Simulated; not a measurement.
# CH8GeNP, SMILES C[NH][GeH2][PH2]: energies of removing a hydrogen

With the program through its Python package.

Input file `ch8genp.xyz`:
```text
12

C    -1.11750    1.21900    0.37400
N    -1.01340   -0.14000    0.89580
Ge    0.20270   -1.10390   -0.15100
P     2.32430   -0.34130    0.22410
H    -1.44740    1.21280   -0.68840
H    -1.86350    1.78480    0.97070
H    -0.14080    1.74050    0.46260
H    -1.94490   -0.59880    0.77290
H     0.12760   -2.60410    0.23060
H    -0.15050   -0.94160   -1.65170
H     2.89130   -1.09470   -0.88100
H     2.13190    0.86720   -0.55860
```

At the Python prompt:
```pycon
>>> import dft as az
>>> def total_energy(molecule, charge=0, unpaired=0):
...     calc = molecule.calculation().basis(gaussian="def2-TZVP").functional("pbe0", dispersion="d4")
...     if charge:
...         calc = calc.charge(charge)
...     if unpaired:
...         calc = calc.spin("collinear", total=unpaired)
...     return calc.run(threads=1).report["free_energy_ev"]
...
>>> def without(molecule, index):
...     rest = az.Crystal.molecule()
...     for i, site in enumerate(molecule.cartesian_sites):
...         if i != index:
...             rest = rest.atom(site.symbol, site.position_ang)
...     return rest
...
>>> ch8genp = az.Crystal.molecule_from_extxyz("ch8genp.xyz")
>>> whole = total_energy(ch8genp, 0)
>>> hydrogen = total_energy(az.Crystal.molecule().atom("H", (0, 0, 0)), 0, 1)
>>> print(f"E(molecule) = {whole:.5f} eV, E(H) = {hydrogen:.5f} eV")
E(molecule) = -68452.07018 eV, E(H) = -13.63389 eV
>>> for index in [6, 7, 9]:
...     radical = total_energy(without(ch8genp, index), 0, 1)
...     print(f"H{index}: homolysis {(radical + hydrogen - whole):.3f} eV")
...
H6: homolysis 4.808 eV
H7: homolysis 4.400 eV
H9: homolysis 3.475 eV
```

What to keep in mind:
- Total energies depend on the basis set; only differences at equal settings carry meaning.
- The geometry is a force-field or estimated start, not a minimum of this method, and the basis set is short of its limit. All parts are taken at fixed geometry, without zero-point energy.
- Wall time of the script: 55 s on 1 thread of Arm Neoverse V2 (shared host), peak memory 0.68 GiB.
